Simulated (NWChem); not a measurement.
|  | SMILES | formula | geometry optimised at |
|---|---|---|---|
| A | [SH][GaH][SH] | GaH3S2 | PBE0/def2-SVP |
| B | CCOCC | C4H10O | PBE0/def2-SVP |
| C | O[SiH](O)[SiH2]O | Si2H6O3 | PBE0/def2-SVP |
| D | [GeH3][GeH3] | Ge2H6 | B3LYP/6-31G* (spherical d) |

Q: Rank by dipole moment, lowest first, as NWChem gives it at B3LYP/6-31G*. Flexible species stand in one conformer each, which need not be the lowest.

A: D (0.00 D), B (1.08 D), C (1.36 D), A (2.42 D)
